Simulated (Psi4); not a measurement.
**SnH2OF (SMILES [OH][SnH][F]): UTeter93/def2-TZVPPD (density fitting, core potential)**

Aim: the vertical electron affinity of SnH2OF at UTeter93/def2-TZVPPD (density fitting, core potential), from 2 runs. 

Program for the calculation: Psi4 1.11.

1 further run of the same task is left out (set aside as unsound or not needed).

### Step 1. The system as given

SnH2OF: 5 atoms, total charge 0, spin state doublet. SMILES: `[OH][SnH][F]`. The coordinates come from a PBE0-D4/def2-TZVP relaxation. This is one conformer, not always the lowest.

Bond lengths: O1–Sn2 1.962 Å, Sn2–F3 1.934 Å, O1–H4 0.962 Å, Sn2–H5 1.742 Å. Angles: O1–Sn2–F3 102.5°, O1–Sn2–H5 105.8°, F3–Sn2–H5 106.5°, Sn2–O1–H4 113.4°.

### Step 2. The energy at UTeter93/def2-TZVPPD (density fitting, core potential)

The input, calc.dat:

```
memory 1600 mb

molecule molecule1 {
  0 2
  O     -0.684100    -1.180600     0.020800
  Sn     0.295400     0.403600     0.636100
  F     -0.050500     1.682400    -0.773100
  H     -1.495200    -0.969000    -0.450900
  H      1.984200    -0.010100     0.525500
}

set reference uks
set scf_type df

energy_value = energy("teter93/def2-TZVPPD")
```

Run with:

```console
$ psi4 -n 1 calc.dat calc.out
```

calc.out (excerpt; [...] marks lines left out):

```text
[...]
    !!!  WARNING: ECP capability is in beta. Please check occupations closely.  !!!
[...]
  Running in c1 symmetry.
[...]
  Nuclear repulsion =  134.684409566784183
[...]
  Multiplicity = 2
[...]
  Nalpha       = 21
  Nbeta        = 20
[...]
    Number of basis functions: 170
[...]
   @DF-UKS iter   1:  -388.69270454759817   -9.66461e-01   6.43218e-03 ADIIS/DIIS
[...]
   @DF-UKS iter  11:  -389.15452985204962   -3.50012e-08   4.82723e-07 DIIS
[...]
   @S^2 Observed:                7.516828577E-01
[...]
    Orbital Energies [Eh]
    ---------------------
    Alpha Occupied:
       1A    -24.057243     2A    -18.625928     3A     -4.910403
       4A     -3.294838     5A     -3.293333     6A     -3.291348
       7A     -1.043042     8A     -0.982898     9A     -0.966529
      10A     -0.964771    11A     -0.963799    12A     -0.946622
      13A     -0.883019    14A     -0.501443    15A     -0.420232
      16A     -0.361452    17A     -0.344028    18A     -0.340924
      19A     -0.316877    20A     -0.293957    21A     -0.216841
    Alpha Virtual:
      22A     -0.060098    23A     -0.054545    24A     -0.019649
      25A      0.008677    26A      0.032929    27A      0.051582
[...]
  @DF-UKS Final Energy:  -389.15452985204962
   => Energetics <=
    Nuclear Repulsion Energy =            134.6844095667841827
    One-Electron Energy =                -889.1913725749086552
    Two-Electron Energy =                 401.5977536099115355
    DFT Exchange-Correlation Energy =     -36.2453204538367117
    Empirical Dispersion Energy =           0.0000000000000000
    VV10 Nonlocal Energy =                  0.0000000000000000
    Total Energy =                       -389.1545298520496203
[...]
 Multipole Moments:
 ------------------------------------------------------------------------------------
     Multipole            Electronic (a.u.)      Nuclear  (a.u.)        Total (a.u.)
 ------------------------------------------------------------------------------------
 L = 1.  Multiply by 2.5417464519 to convert [e a0] to [Debye]
 Dipole X            :          9.8977580           -9.8516725            0.0460855
 Dipole Y            :          4.0561325           -4.1715894           -0.1154569
 Dipole Z            :         17.5307580          -16.8569933            0.6737647
 Magnitude           :                                                    0.6851372
[...]
```

Run time: 18 s. Hardware: 1 thread of AMD EPYC 7R43 (Zen 3), shared host; peak memory 0.41 GiB.

### Step 3. The singlet anion, same level

The input, calc.in:

```
memory 1600 MB

molecule {
  -1 1
  O
  Sn 1 1.961557
  F 2 1.93412 1 102.48202
  H 1 0.961852 2 113.40607 3 -34.38693
  H 2 1.742247 3 106.50509 4 122.40792
  units angstrom
}

set reference uks
set scf_type df

energy('teter93/def2-TZVPPD')
```

Run with:

```console
$ psi4 calc.in calc.out -n 1
```

calc.out (excerpt; [...] marks lines left out):

```text
[...]
    !!!  WARNING: ECP capability is in beta. Please check occupations closely.  !!!
[...]
  Running in c1 symmetry.
[...]
  Nuclear repulsion =  134.684400678984190
[...]
  Multiplicity = 1
[...]
  Nalpha       = 21
  Nbeta        = 21
[...]
    Number of basis functions: 170
[...]
   @DF-UKS iter   1:  -388.55724349673363   -8.29082e-01   7.36080e-03 DIIS/ADIIS
[...]
   @DF-UKS iter  11:  -389.23325789826754   -4.37129e-08   3.75260e-07 DIIS
[...]
   @S^2 Observed:               -6.750155990E-14
[...]
    Orbital Energies [Eh]
    ---------------------
    Alpha Occupied:
       1A    -23.844468     2A    -18.405086     3A     -4.658482
       4A     -3.043378     5A     -3.041112     6A     -3.038907
       7A     -0.826421     8A     -0.740366     9A     -0.714650
      10A     -0.712893    11A     -0.711783    12A     -0.701754
      13A     -0.659430    14A     -0.277214    15A     -0.206487
      16A     -0.144028    17A     -0.136658    18A     -0.126780
      19A     -0.099566    20A     -0.082904    21A      0.025257
    Alpha Virtual:
      22A      0.115783    23A      0.131295    24A      0.139262
      25A      0.172720    26A      0.180482    27A      0.189169
[...]
  @DF-UKS Final Energy:  -389.23325789826754
   => Energetics <=
    Nuclear Repulsion Energy =            134.6844006789841899
    One-Electron Energy =                -898.6026020028521089
    Two-Electron Energy =                 411.1823994360427150
    DFT Exchange-Correlation Energy =     -36.4974560104422920
    Empirical Dispersion Energy =           0.0000000000000000
    VV10 Nonlocal Energy =                  0.0000000000000000
    Total Energy =                       -389.2332578982675386
[...]
 Multipole Moments:
 ------------------------------------------------------------------------------------
     Multipole            Electronic (a.u.)      Nuclear  (a.u.)        Total (a.u.)
 ------------------------------------------------------------------------------------
 L = 1.  Multiply by 2.5417464519 to convert [e a0] to [Debye]
 Dipole X            :          1.6002122           -1.4786140            0.1215982
 Dipole Y            :         14.5786318          -14.5642278            0.0144040
 Dipole Z            :         13.5013887          -13.5761905           -0.0748018
 Magnitude           :                                                    0.1434883
[...]
```

It took 19 s on 1 thread of AMD EPYC 7R43 (Zen 3), shared host; peak memory 0.41 GiB.

### Step 4. Summary of results

At UTeter93/def2-TZVPPD (density fitting, core potential):

| quantity | value |
| --- | --- |
| doublet SnH2OF: total energy | -389.15453 Eh |
| doublet SnH2OF: dipole moment | 1.74 D |
| doublet SnH2OF: HOMO energy (highest over α and β) | -5.90 eV |
| doublet SnH2OF: LUMO energy (lowest over α and β) | -5.09 eV |
| doublet SnH2OF: ⟨S²⟩ | 0.752 |
| singlet anion: total energy | -389.23326 Eh |
| singlet anion: HOMO energy | 0.69 eV |
| singlet anion: LUMO energy | 3.15 eV |
| singlet anion: HOMO–LUMO gap (to an unbound level, set by the basis) | 2.46 eV |
| vertical electron affinity (to the singlet anion) | 2.142 eV |

At fixed nuclei the extra electron is bound by 2.14 eV (49 kcal/mol). The HOMO (singlet anion) lies at positive energy, 0.69 eV, as semi-local functionals often give for anions; only total energies tell whether the electron is bound.
